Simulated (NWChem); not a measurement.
C5H8; SMILES C(C)C#CC

```xyz
13

C      0.2203     2.6574    -0.0009
C     -0.0848     1.2283     0.0267
C     -0.3424     0.0464     0.0504
C     -0.6283    -1.3908     0.0761
C      0.6336    -2.2614    -0.0762
H      1.2958     2.8339    -0.1273
H     -0.0873     3.1507     0.9296
H     -0.2957     3.1613    -0.8277
H     -1.3393    -1.6376    -0.7249
H     -1.1356    -1.6469     1.0168
H      1.1376    -2.0536    -1.0256
H      1.3436    -2.0625     0.7330
H      0.3701    -3.3247    -0.0508
```
Atoms are numbered in this order, from 1.

Computed with NWChem. Pople sets run with spherical d functions. Coordinates come from a B3LYP/6-31G* (spherical d) optimisation. GIAO values for the isolated, static molecule; σ is the absolute isotropic shielding, δ = σ(reference) − σ with the isolated reference molecule computed at the same levels (13C: tetramethylsilane, 1H: tetramethylsilane).

```json
[
 {"level": "B3LYP/6-311G**", "δ C1 (ppm)": "4.5", "δ C2 (ppm)": "78.7", "δ C3 (ppm)": "84.3", "δ C4 (ppm)": "17.0", "δ C5 (ppm)": "17.2", "δ H6 (rotor mean) (ppm)": "1.75", "δ H11 (rotor mean) (ppm)": "1.08"},
 {"level": "PBE/pcSseg-1", "δ C1 (ppm)": "5.3", "δ C2 (ppm)": "78.8", "δ C3 (ppm)": "84.8", "δ C4 (ppm)": "17.6", "δ C5 (ppm)": "16.9", "δ H6 (rotor mean) (ppm)": "1.83", "δ H11 (rotor mean) (ppm)": "1.03"},
 {"level": "PBE0/pcSseg-1", "δ C1 (ppm)": "5.0", "δ C2 (ppm)": "81.0", "δ C3 (ppm)": "86.5", "δ C4 (ppm)": "15.9", "δ C5 (ppm)": "16.7", "δ H6 (rotor mean) (ppm)": "1.80", "δ H11 (rotor mean) (ppm)": "1.05"},
 {"level": "LDA (Slater exchange, VWN5)/pcSseg-1", "δ C1 (ppm)": "3.1", "δ C2 (ppm)": "83.6", "δ C3 (ppm)": "89.8", "δ C4 (ppm)": "15.7", "δ C5 (ppm)": "15.0", "δ H6 (rotor mean) (ppm)": "1.79", "δ H11 (rotor mean) (ppm)": "0.99"}
]
```
